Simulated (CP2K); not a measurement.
**C2H6GeO (SMILES [CH3][GeH2][CH]=O): a chain of runs**

Wanted: a structure relaxation (GFN0-xTB), then a geometry optimisation, then a band of images between two shapes (GFN0-xTB) of C2H6GeO. 

The calculation is run with CP2K 2026.2.

4 further runs of the same task are left out: 2 that didn't finish, 2 set aside as unsound or not needed.

## (1) Starting point

C2H6GeO: 10 atoms, total charge 0, spin state singlet. As SMILES, `[CH3][GeH2][CH]=O`. Geometry: a GFN2-xTB relaxation, a rough one for these elements and not checked as a minimum. This is one conformer, not always the lowest. The run starts from this shape.

Bond lengths: C1–Ge2 1.964 Å, Ge2–C3 1.999 Å, C3–O4 1.199 Å, C1–H5 1.087 Å, C1–H6 1.087 Å, C1–H7 1.087 Å, Ge2–H8 1.508 Å, Ge2–H9 1.507 Å, C3–H10 1.109 Å. Some angles: C1–Ge2–C3 111.6°, Ge2–C3–O4 123.6°, C1–Ge2–H8 112.5°, C1–Ge2–H9 112.4°, C3–Ge2–H8 107.7°, C3–Ge2–H9 107.9°, Ge2–C1–H5 111.6°, Ge2–C1–H6 109.9°, Ge2–C1–H7 110.1°, Ge2–C3–H10 116.7°.

## (2) A geometry optimisation at GFN0-xTB (run 1)

molecule.inp reads:

```
&GLOBAL
  PROJECT_NAME molecule
  RUN_TYPE GEO_OPT
  PRINT_LEVEL LOW
&END GLOBAL
&FORCE_EVAL
  METHOD QUICKSTEP
  &DFT
    ! Quickstep
    &QS
      METHOD XTB
      EPS_DEFAULT 1.0E-10
      &XTB
        GFN_TYPE 0
        CHECK_ATOMIC_CHARGES F
      &END XTB
    &END QS
    ! isolated system
    &POISSON
      PERIODIC NONE
      POISSON_SOLVER ANALYTIC
    &END POISSON
    ! self-consistent field
    &SCF
      SCF_GUESS ATOMIC
      EPS_SCF 1.0E-06
      MAX_SCF 150
      ADDED_MOS 4
      &DIAGONALIZATION
        ALGORITHM STANDARD
      &END DIAGONALIZATION
      &MIXING
        METHOD DIRECT_P_MIXING
        ALPHA 0.4
      &END MIXING
    &END SCF
    ! extra output
    &PRINT
      &MOMENTS
        PERIODIC F
        REFERENCE COM
        MAX_MOMENT 1
      &END MOMENTS
      &MULLIKEN OFF
      &END MULLIKEN
      &HIRSHFELD OFF
      &END HIRSHFELD
    &END PRINT
  &END DFT
  &SUBSYS
    &CELL
      ABC 15.4 17.1 15
      PERIODIC NONE
    &END CELL
    &COORD
      C      8.358375    10.243320     7.907510
      Ge     7.419305     8.567460     7.498360
      C      8.368025     6.984860     8.268540
      O      9.393745     7.061270     8.885140
      H      7.822065    11.106440     7.521770
      H      8.464755    10.353880     8.984010
      H      9.353925    10.229220     7.470110
      H      6.006255     8.555680     8.023580
      H      7.266985     8.340620     6.015990
      H      7.898815     5.993560     8.104590
    &END COORD
  &END SUBSYS
&END FORCE_EVAL
&MOTION
  &GEO_OPT
    OPTIMIZER BFGS
    MAX_ITER 100
    MAX_FORCE 4.5E-04
    RMS_FORCE 3.0E-04
  &END GEO_OPT
  ! extra output
  &PRINT
    &TRAJECTORY
      &EACH
        GEO_OPT 1
      &END EACH
    &END TRAJECTORY
    &FORCES ON
      &EACH
        GEO_OPT 1
      &END EACH
    &END FORCES
    &RESTART OFF
    &END RESTART
    &RESTART_HISTORY OFF
    &END RESTART_HISTORY
  &END PRINT
&END MOTION
```

The run is started by

```bash
OMP_NUM_THREADS=1 cp2k.psmp -i molecule.inp > molecule.out 2>&1
```

What it wrote:

```text
CP2K| version string:                                       CP2K version 2026.2
[...]
 GLOBAL| Method name                                                        CP2K
[...]
 GLOBAL| Run type                                                        GEO_OPT
[...]
                             - Atoms:                                         10
[...]
                             - Spherical basis functions:                     33
[...]
 Number of electrons:                                                         24
[...]
 ENERGY| Total FORCE_EVAL ( QS ) energy [hartree]            -12.875981909295051
[...]
 OPT| Step number                                                              0
[...]
 OPT| Total energy [hartree]                                      -12.8759819093
[...]
 OPT| Step number                                                             15
[...]
 OPT| Total energy [hartree]                                      -12.8768654927
[...]
 OPT| Step number                                                             16
[...]
 OPT| Total energy [hartree]                                      -12.8768655877
[...]
 ***                    GEOMETRY OPTIMIZATION COMPLETED                      ***
[...]
 TB_DIPOLE| Moment [Debye]         -0.41899193       0.75584027      -0.34248486
 TB_DIPOLE| Derivative [a.u.]       0.00000000       0.00000000       0.00000000
 ENERGY| Total FORCE_EVAL ( QS ) energy [hartree]            -12.876865587723428
[...]
```

Wall time 0.32 s (1 thread of Arm Neoverse V2, shared host).

Steps, from the record of the run:

| step | energy from the first frame kept (eV) | largest force (eV/Å) |
| --- | --- | --- |
| 1 | 0.0000 | 0.2332 |
| 2 | -0.0029 | 0.1432 |
| 3 | -0.0035 | 0.0911 |
| 4 | -0.0039 | 0.0509 |
| 5 | -0.0043 | 0.0928 |
| 6 | -0.0050 | 0.1584 |
| 7 | -0.0060 | 0.1838 |
| 8 | -0.0070 | 0.1269 |
| 9 | -0.0077 | 0.0732 |
| 10 | -0.0081 | 0.0727 |
| 11 | -0.0083 | 0.0717 |
| 12 | -0.0084 | 0.0538 |
| 13 | -0.0085 | 0.0289 |
| 14 | -0.0086 | 0.0186 |
| 15 | -0.0086 | 0.0116 |
| 16 | -0.0086 | 0.0046 |
| 17 | -0.0086 | 0.0046 |

After the run. Bond lengths: C1–Ge2 1.959 Å, Ge2–C3 1.996 Å, C3–O4 1.201 Å, C1–H5 1.092 Å, C1–H6 1.094 Å, C1–H7 1.094 Å, Ge2–H8 1.512 Å, Ge2–H9 1.512 Å, C3–H10 1.133 Å. Some angles: C1–Ge2–C3 116.6°, Ge2–C3–O4 128.3°, C1–Ge2–H8 110.5°, C1–Ge2–H9 110.5°, C3–Ge2–H8 107.5°, C3–Ge2–H9 107.7°, Ge2–C1–H5 112.4°, Ge2–C1–H6 111.0°, Ge2–C1–H7 111.0°, Ge2–C3–H10 113.3°.

## (3) A geometry optimisation at GFN0-xTB (run 2)

molecule.inp reads:

```
&force_eval
 method Quickstep
 &dft
  &qs
   method XTB
   eps_default 1.0E-10
   &xtb
    gfn_type 0
    check_atomic_charges F
   &end xtb
  &end qs
  &poisson
   periodic NONE
   poisson_solver ANALYTIC
  &end poisson
  &scf
   scf_guess ATOMIC
   eps_scf 1.0E-06
   max_scf 150
   added_mos 4
   &diagonalization
    algorithm STANDARD
   &end diagonalization
   &mixing
    method DIRECT_P_MIXING
    alpha 0.4
   &end mixing
  &end scf
  ! extra output
  &print
   &moments
    periodic F
    reference COM
    max_moment 1
   &end moments
   &mulliken OFF
   &end mulliken
   &hirshfeld OFF
   &end hirshfeld
  &end print
 &end dft
 ! structure
 &subsys
  &cell
   abc 15.3 15.8 15.8
   periodic NONE
  &end cell
  &coord
   C      7.190804     8.443692     6.448405
   Ge     7.335618     8.568026     8.403228
   C      8.284338     6.985426     9.173408
   O      9.310058     7.061836     9.790008
   H      6.709374     9.322168     6.026619
   H      8.181170     8.346934     6.009992
   H      6.612734     7.564854     6.172514
   H      8.071666     9.805874     8.848948
   H      5.989942     8.673692     9.074101
   H      7.815128     5.994126     9.009458
  &end coord
 &end subsys
&end force_eval

&motion
 &geo_opt
  optimizer BFGS
  max_iter 100
  max_force 4.5E-04
  rms_force 3.0E-04
 &end geo_opt
 &print
  &trajectory
   &each
    geo_opt 1
   &end each
  &end trajectory
  &forces ON
   &each
    geo_opt 1
   &end each
  &end forces
  &restart OFF
  &end restart
  &restart_history OFF
  &end restart_history
 &end print
&end motion

&global
 project molecule
 run_type GEO_OPT
 print_level LOW
&end global
```

The run is started by

```bash
OMP_NUM_THREADS=1 cp2k.psmp -i molecule.inp -o molecule.out
```

What it wrote:

```text
CP2K| version string:                                       CP2K version 2026.2
[...]
 GLOBAL| Method name                                                        CP2K
[...]
 GLOBAL| Run type                                                        GEO_OPT
[...]
                             - Atoms:                                         10
[...]
                             - Spherical basis functions:                     33
[...]
 Number of electrons:                                                         24
[...]
 ENERGY| Total FORCE_EVAL ( QS ) energy [hartree]            -12.876176384963756
[...]
 OPT| Step number                                                              0
[...]
 OPT| Total energy [hartree]                                      -12.8761763850
[...]
 OPT| Step number                                                             18
[...]
 OPT| Total energy [hartree]                                      -12.8777557534
[...]
 OPT| Step number                                                             19
[...]
 OPT| Total energy [hartree]                                      -12.8777570198
[...]
 ***                    GEOMETRY OPTIMIZATION COMPLETED                      ***
[...]
 TB_DIPOLE| Moment [Debye]         -0.88380473      -0.06370588      -1.31924938
 TB_DIPOLE| Derivative [a.u.]       0.00000000       0.00000000       0.00000000
 ENERGY| Total FORCE_EVAL ( QS ) energy [hartree]            -12.877757019762193
[...]
```

Run time: 0.34 s. Hardware: 1 thread of Arm Neoverse V2, shared host.

Step by step:

| step | energy from the first frame kept (eV) | largest force (eV/Å) |
| --- | --- | --- |
| 1 | 0.0000 | 0.3133 |
| 2 | -0.0075 | 0.2558 |
| 3 | -0.0108 | 0.2168 |
| 4 | -0.0150 | 0.1693 |
| 5 | -0.0169 | 0.1529 |
| 6 | -0.0182 | 0.0983 |
| 7 | -0.0189 | 0.0499 |
| 8 | -0.0196 | 0.0965 |
| 9 | -0.0202 | 0.1354 |
| 10 | -0.0206 | 0.1090 |
| 11 | -0.0209 | 0.0411 |
| 12 | -0.0210 | 0.0186 |
| 13 | -0.0211 | 0.0555 |
| 14 | -0.0213 | 0.0949 |
| 15 | -0.0217 | 0.1151 |
| 16 | -0.0220 | 0.0825 |
| 17 | -0.0222 | 0.0366 |
| 18 | -0.0223 | 0.0175 |
| 19 | -0.0224 | 0.0223 |
| 20 | -0.0224 | 0.0223 |

After the run. Bond lengths: C1–Ge2 1.956 Å, Ge2–C3 1.990 Å, C3–O4 1.199 Å, C1–H5 1.093 Å, C1–H6 1.093 Å, C1–H7 1.094 Å, Ge2–H8 1.513 Å, Ge2–H9 1.512 Å, C3–H10 1.140 Å. Some angles: C1–Ge2–C3 109.7°, Ge2–C3–O4 130.9°, C1–Ge2–H8 110.6°, C1–Ge2–H9 108.3°, C3–Ge2–H8 115.0°, C3–Ge2–H9 107.8°, Ge2–C1–H5 111.9°, Ge2–C1–H6 111.8°, Ge2–C1–H7 110.9°, Ge2–C3–H10 110.6°.

## (4) A band of images between two shapes at GFN0-xTB (band type CI-NEB, end cart set, images 9, spring 0.01 Eh/bohr^2) (run 3)

start.xyz reads:

```xyz
10

C      8.336485    10.284725     7.899630
Ge     7.477664     8.559580     7.549674
C      8.384504     6.942713     8.289825
O      9.402272     6.885060     8.924670
H      7.773675    11.122517     7.481679
H      8.439844    10.460525     8.974466
H      9.342362    10.316633     7.470651
H      6.056520     8.561836     8.067026
H      7.301498     8.349036     6.062502
H      7.836470     5.977483     8.061396
```

end.xyz reads:

```xyz
10

C      7.213060     8.430639     6.506286
Ge     7.385706     8.611427     8.446291
C      8.302881     7.009866     9.190743
O      9.336490     6.903693     9.788251
H      6.634628     9.249348     6.070999
H      8.187550     8.418968     6.011749
H      6.706084     7.497140     6.245752
H      8.022931     9.937065     8.802032
H      5.997728     8.668872     9.042453
H      7.712757     6.063479     8.954019
```

qs.inp reads:

```
&GLOBAL
 PROJECT qs
 RUN_TYPE BAND
 PRINT_LEVEL LOW
&END GLOBAL

&FORCE_EVAL
 METHOD QUICKSTEP
 &DFT
  &QS
   METHOD XTB
   EPS_DEFAULT 1.0E-10
   &XTB
    GFN_TYPE 0
    CHECK_ATOMIC_CHARGES F
   &END XTB
  &END QS
  &POISSON
   PERIODIC NONE
   POISSON_SOLVER ANALYTIC
  &END POISSON
  &SCF
   SCF_GUESS ATOMIC
   EPS_SCF 1.0E-06
   MAX_SCF 150
   ADDED_MOS 4
   &DIAGONALIZATION
    ALGORITHM STANDARD
   &END DIAGONALIZATION
   &MIXING
    METHOD DIRECT_P_MIXING
    ALPHA 0.4
   &END MIXING
  &END SCF
  &PRINT
   &MULLIKEN OFF
   &END MULLIKEN
   &HIRSHFELD OFF
   &END HIRSHFELD
  &END PRINT
 &END DFT
 &SUBSYS
  &CELL
   ABC 15.4 17.1 15.8
   PERIODIC NONE
  &END CELL
  &TOPOLOGY
   COORD_FILE_NAME start.xyz
   COORD_FILE_FORMAT XYZ
  &END TOPOLOGY
 &END SUBSYS
&END FORCE_EVAL

&MOTION
 &BAND
  BAND_TYPE CI-NEB
  NUMBER_OF_REPLICA 9
  K_SPRING 0.01
  ROTATE_FRAMES T
  ALIGN_FRAMES T
  &CONVERGENCE_CONTROL
   MAX_FORCE 0.001
   RMS_FORCE 0.0007
   MAX_DR 0.005
   RMS_DR 0.003
  &END CONVERGENCE_CONTROL
  &CI_NEB
   NSTEPS_IT 5
  &END CI_NEB
  &OPTIMIZE_BAND
   OPT_TYPE DIIS
   &DIIS
    MAX_STEPS 60
    N_DIIS 3
    NO_LS T
    STEPSIZE 1.0
    MAX_STEPSIZE 2.0
   &END DIIS
  &END OPTIMIZE_BAND
  &REPLICA
   COORD_FILE_NAME start.xyz
  &END REPLICA
  &REPLICA
   COORD_FILE_NAME end.xyz
  &END REPLICA
  &PROGRAM_RUN_INFO
   INITIAL_CONFIGURATION_INFO T
  &END PROGRAM_RUN_INFO
  &CONVERGENCE_INFO ON
  &END CONVERGENCE_INFO
 &END BAND
 &PRINT
  &RESTART OFF
  &END RESTART
  &RESTART_HISTORY OFF
  &END RESTART_HISTORY
 &END PRINT
&END MOTION
```

The run is started by

```bash
OMP_NUM_THREADS=1 cp2k.psmp -i qs.inp -o qs.out
```

What it wrote:

```text
CP2K| version string:                                       CP2K version 2026.2
 CP2K| Input file name                                                    qs.inp

[... 277 lines left out ...]
 BAND TOTAL ENERGY [au]        =                             -115.86048859307708
[... 208 lines left out ...]
 BAND TOTAL ENERGY [au]        =                             -115.88337668011475
[... 208 lines left out ...]
 BAND TOTAL ENERGY [au]        =                             -115.88665113441631
[... 208 lines left out ...]
 BAND TOTAL ENERGY [au]        =                             -115.89483021289193
[... 208 lines left out ...]
 BAND TOTAL ENERGY [au]        =                             -115.89257932849017
[... 208 lines left out ...]
 BAND TOTAL ENERGY [au]        =                             -115.89081462573463
[... 8 lines left out ...]
 dump_neb_final: Band task not yet converged, writing XYZ trajectory anyway:
  qs-FINAL-1.xyz

 dump_neb_final: Done!

 MEMORY| Estimated peak process memory [MiB]                                 144

 -------------------------------------------------------------------------------
 -                                                                             -
 -                                T I M I N G                                  -
 -                                                                             -
 -------------------------------------------------------------------------------
 SUBROUTINE                       CALLS  ASD         SELF TIME        TOTAL TIME
                                MAXIMUM       AVERAGE  MAXIMUM  AVERAGE  MAXIMUM
 CP2K                                 1  1.0    0.002    0.002    3.744    3.744
 neb                                  1  2.0    3.713    3.713    3.733    3.733
 -------------------------------------------------------------------------------

 -------------------------------------------------------------------------------
```

Wall time 4.2 s (1 thread of Arm Neoverse V2, shared host).

No converged result was reached.

## (5) Outcome

| quantity | value |
| --- | --- |
| run 1, GFN0-xTB: total energy at the end | -12.87687 Eh |
| run 1, GFN0-xTB: dipole moment (from atomic charges alone) | 0.93 D |
| run 1, GFN0-xTB: dispersion energy | -6.22 kJ/mol |
| run 2, GFN0-xTB: total energy at the end | -12.87776 Eh |
| run 2, GFN0-xTB: dipole moment (from atomic charges alone) | 1.59 D |
| run 2, GFN0-xTB: dispersion energy | -6.15 kJ/mol |
| run 3, GFN0-xTB | no result (not converged) |

**Reading.** The dipole (run 1, GFN0-xTB) comes from point charges on the atoms alone, without atomic dipoles, so it is partial. The optimisation (run 1, GFN0-xTB) took 16 steps and changed the energy by -0.024 eV. The dipole (run 2, GFN0-xTB) comes from point charges on the atoms alone, without atomic dipoles, so it is partial. The optimisation (run 2, GFN0-xTB) took 19 steps and changed the energy by -0.043 eV. 
